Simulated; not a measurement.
# C2H8OSi: geometry optimisation

What geometry does C2H8OSi take? The task is a geometry optimisation, for C2H8OSi.

Computed with the Python package of the program. Level of theory: PBE+D4/6-31G*.

## 1. The system

Bond lengths: C1–Si2 1.893 Å, Si2–C3 1.902 Å, Si2–O4 1.634 Å, C1–H5 1.085 Å, C1–H6 1.085 Å, C1–H7 1.086 Å, Si2–H8 1.471 Å, C3–H9 1.085 Å, C3–H10 1.087 Å, C3–H11 1.087 Å, O4–H12 0.952 Å. Angles (14 of 19 angles, heavy atoms first): C1–Si2–C3 111.5°, C1–Si2–O4 104.0°, C3–Si2–O4 111.2°, C1–Si2–H8 111.8°, C3–Si2–H8 109.0°, O4–Si2–H8 109.4°, Si2–C1–H5 110.9°, Si2–C1–H6 111.2°, Si2–C1–H7 111.4°, Si2–C3–H9 111.4°, Si2–C3–H10 111.6°, Si2–C3–H11 111.4°, Si2–O4–H12 121.6°, H5–C1–H6 107.8°.

c2h8osi.xyz, read by the script:

```xyz
12

C    -0.95016    0.67744   -1.23297
Si   -0.41068   -0.21690    0.34599
C     1.38091    0.21669    0.81493
O    -0.55673   -1.80033   -0.02825
H    -1.96056    0.39600   -1.51049
H    -0.92988    1.75438   -1.10071
H    -0.30092    0.43282   -2.06834
H    -1.29169    0.09983    1.48051
H     1.49101    1.27558    1.02428
H     1.70387   -0.32275    1.70160
H     2.07201   -0.03048    0.01319
H    -0.24718   -2.48228    0.56027
```

## 2. The code

Input file c2h8osi_opt.py:

```python
"""Geometry optimisation of C2H8OSi."""

import warnings

import dft
import numpy as np


def main() -> None:
    warnings.simplefilter("ignore", dft.DeckWarning)

    system = dft.Crystal.molecule_from_extxyz("c2h8osi.xyz")

    job = system.calculation()
    job = job.basis(gaussian="6-31G*")
    job = job.functional("pbe", dispersion="d4")
    symbols = [site.symbol for site in system.cartesian_sites]
    start = np.array([site.position_ang for site in system.cartesian_sites], dtype=float)
    def progress(event):
        if event["event"] == "relax_step":
            row = event["data"]
            print(f"step {row['step']:3d}  E = {row['lagrangian_ev']:.6f} eV  largest force component {row['allowed_force_max_ev_ang']:.4f} eV/A")


    report = job.relax(force_tolerance=0.005).session().plan().execute(on_event=progress).report
    end = np.array(report["positions_ang"])

    print("reference energy %16.6f eV" % report["reference_energy_ev"])
    print("total energy     %16.6f eV" % report["free_energy_ev"])
    print("occupied orbitals outside the frozen core (up, down):", report["n_occupied"], " frozen:", report["n_frozen"], " virtual:", report["n_virtual"])

    print("final positions (A) and the move of each atom")
    for symbol, xyz, old in zip(symbols, end, start):
        print(f"{symbol:2s} {xyz[0]:10.5f} {xyz[1]:10.5f} {xyz[2]:10.5f}   {np.linalg.norm(xyz - old):7.4f}")

    charges = report["charge_distribution"]
    dipole = np.array(charges["dipole_moment_e_ang"]) * 4.803205
    print("dipole (D): {:.3f} {:.3f} {:.3f}, length {:.3f}".format(*dipole, np.linalg.norm(dipole)))
    print("atom  Mulliken   Lowdin")
    for symbol, m, l in zip(symbols, charges["mulliken_charges_e"], charges["lowdin_charges_e"]):
        print(f"{symbol:4s} {m:9.3f} {l:8.3f}")


if __name__ == "__main__":
    main()
```

## 3. The input behind the calls

The package turns the script's settings into the engine's input:

```yaml
crystal:
  periodic: [false, false, false]
  atoms:
    - { symbol: C, position_ang: [-0.95016, 0.67744, -1.23297] }
    - { symbol: Si, position_ang: [-0.41068, -0.2169, 0.34599] }
    - { symbol: C, position_ang: [1.38091, 0.21669, 0.81493] }
    - { symbol: O, position_ang: [-0.55673, -1.80033, -0.02825] }
    - { symbol: H, position_ang: [-1.96056, 0.396, -1.51049] }
    - { symbol: H, position_ang: [-0.92988, 1.75438, -1.10071] }
    - { symbol: H, position_ang: [-0.30092, 0.43282, -2.06834] }
    - { symbol: H, position_ang: [-1.29169, 0.09983, 1.48051] }
    - { symbol: H, position_ang: [1.49101, 1.27558, 1.02428] }
    - { symbol: H, position_ang: [1.70387, -0.32275, 1.7016] }
    - { symbol: H, position_ang: [2.07201, -0.03048, 0.01319] }
    - { symbol: H, position_ang: [-0.24718, -2.48228, 0.56027] }
basis:
  gaussian:
    orbitals: "6-31G*"
hamiltonian:
  xc: pbe
  dispersion: d4
relax:
  f_tol: 0.005
```

## 4. Running it

Launch:

```
$ python c2h8osi_opt.py
```

Standard output:

```text
step   1  E = -12120.630451 eV  largest force component 1.1490 eV/A
step   2  E = -12120.721085 eV  largest force component 0.8551 eV/A
step   3  E = -12120.743441 eV  largest force component 0.3227 eV/A
step   4  E = -12120.751264 eV  largest force component 0.2998 eV/A
step   5  E = -12120.753440 eV  largest force component 0.0535 eV/A
step   6  E = -12120.753661 eV  largest force component 0.0302 eV/A
step   7  E = -12120.753711 eV  largest force component 0.0118 eV/A
step   8  E = -12120.753725 eV  largest force component 0.0027 eV/A
reference energy    -12120.543801 eV
total energy        -12120.753754 eV
occupied orbitals outside the frozen core (up, down): [21, 21]  frozen: 0  virtual: [59, 59]
final positions (A) and the move of each atom
C    -0.93574    0.68265   -1.22443    0.0175
Si   -0.39174   -0.24490    0.31597    0.0452
C     1.37550    0.21825    0.79722    0.0186
O    -0.54060   -1.88265   -0.07058    0.0940
H    -1.96411    0.40775   -1.51171    0.0123
H    -0.90776    1.77339   -1.05785    0.0518
H    -0.27183    0.45073   -2.07466    0.0347
H    -1.29633    0.10596    1.47606    0.0089
H     1.43649    1.29612    1.03247    0.0588
H     1.72743   -0.33196    1.68722    0.0291
H     2.07802    0.01196   -0.02864    0.0599
H    -0.30933   -2.48731    0.65894    0.1167
dipole (D): 0.904 0.180 0.833, length 1.242
atom  Mulliken   Lowdin
C       -0.698   -0.514
Si       0.662    0.300
C       -0.706   -0.533
O       -0.660   -0.370
H        0.191    0.154
H        0.178    0.151
H        0.184    0.152
H       -0.095   -0.096
H        0.181    0.153
H        0.176    0.146
H        0.183    0.150
H        0.404    0.305
```

Run time: 28 s. Hardware: 1 thread of Arm Neoverse V1, shared host; peak memory 0.2 GiB.

## 5. Size and end state of the run

From the engine's report, whether the script printed it or not:

```
             item         value
SCF cycles in all            84
         orbitals            80
total energy (eV)  -12120.75375
```

## 6. The relaxation, step by step

Step by step:

| step | E - E(step 1) (eV) | largest force component (eV/Å) |
| --- | --- | --- |
| 1 | 0.0000 | 1.1490 |
| 2 | -0.0906 | 0.8551 |
| 3 | -0.1130 | 0.3227 |
| 4 | -0.1208 | 0.2998 |
| 5 | -0.1230 | 0.0535 |
| 6 | -0.1232 | 0.0302 |
| 7 | -0.1233 | 0.0118 |
| 8 | -0.1233 | 0.0027 |

Step 1 is the start.

Before: Bond lengths: C1–Si2 1.893 Å, Si2–C3 1.902 Å, Si2–O4 1.634 Å, C1–H5 1.085 Å, C1–H6 1.085 Å, C1–H7 1.086 Å, Si2–H8 1.471 Å, C3–H9 1.085 Å, C3–H10 1.087 Å, C3–H11 1.087 Å, O4–H12 0.952 Å. Angles (14 of 19 angles, heavy atoms first): C1–Si2–C3 111.5°, C1–Si2–O4 104.0°, C3–Si2–O4 111.2°, C1–Si2–H8 111.8°, C3–Si2–H8 109.0°, O4–Si2–H8 109.4°, Si2–C1–H5 110.9°, Si2–C1–H6 111.2°, Si2–C1–H7 111.4°, Si2–C3–H9 111.4°, Si2–C3–H10 111.6°, Si2–C3–H11 111.4°, Si2–O4–H12 121.6°, H5–C1–H6 107.8°.

After: Bond lengths: C1–Si2 1.879 Å, Si2–C3 1.889 Å, Si2–O4 1.689 Å, C1–H5 1.103 Å, C1–H6 1.104 Å, C1–H7 1.103 Å, Si2–H8 1.512 Å, C3–H9 1.105 Å, C3–H10 1.104 Å, C3–H11 1.104 Å, O4–H12 0.975 Å. Angles (14 of 19 angles, heavy atoms first): C1–Si2–C3 111.0°, C1–Si2–O4 105.4°, C3–Si2–O4 112.2°, C1–Si2–H8 110.0°, C3–Si2–H8 107.9°, O4–Si2–H8 110.3°, Si2–C1–H5 111.1°, Si2–C1–H6 110.9°, Si2–C1–H7 110.7°, Si2–C3–H9 110.2°, Si2–C3–H10 112.4°, Si2–C3–H11 111.0°, Si2–O4–H12 114.1°, H5–C1–H6 108.0°.

## 7. Summary of results

| quantity | value |
| --- | --- |
| total energy | -12120.7538 eV |
| dipole moment | 1.24 D |
| moves of the relaxation | 7 |
| energy gained | 0.123 eV |
| last largest force component | 0.0027 eV/Å |

The relaxation took 7 moves; the largest shift is 0.117 Å, of atom 12 (H). The end point is the stationary point reached from this start; no frequency run checks that it is a minimum, and the basis set is modest. The Löwdin charges here are taken after orthogonalising the functions within each atom; they differ from plain Löwdin charges, and their signs can be unphysical. Total less reference energy is the dispersion correction.
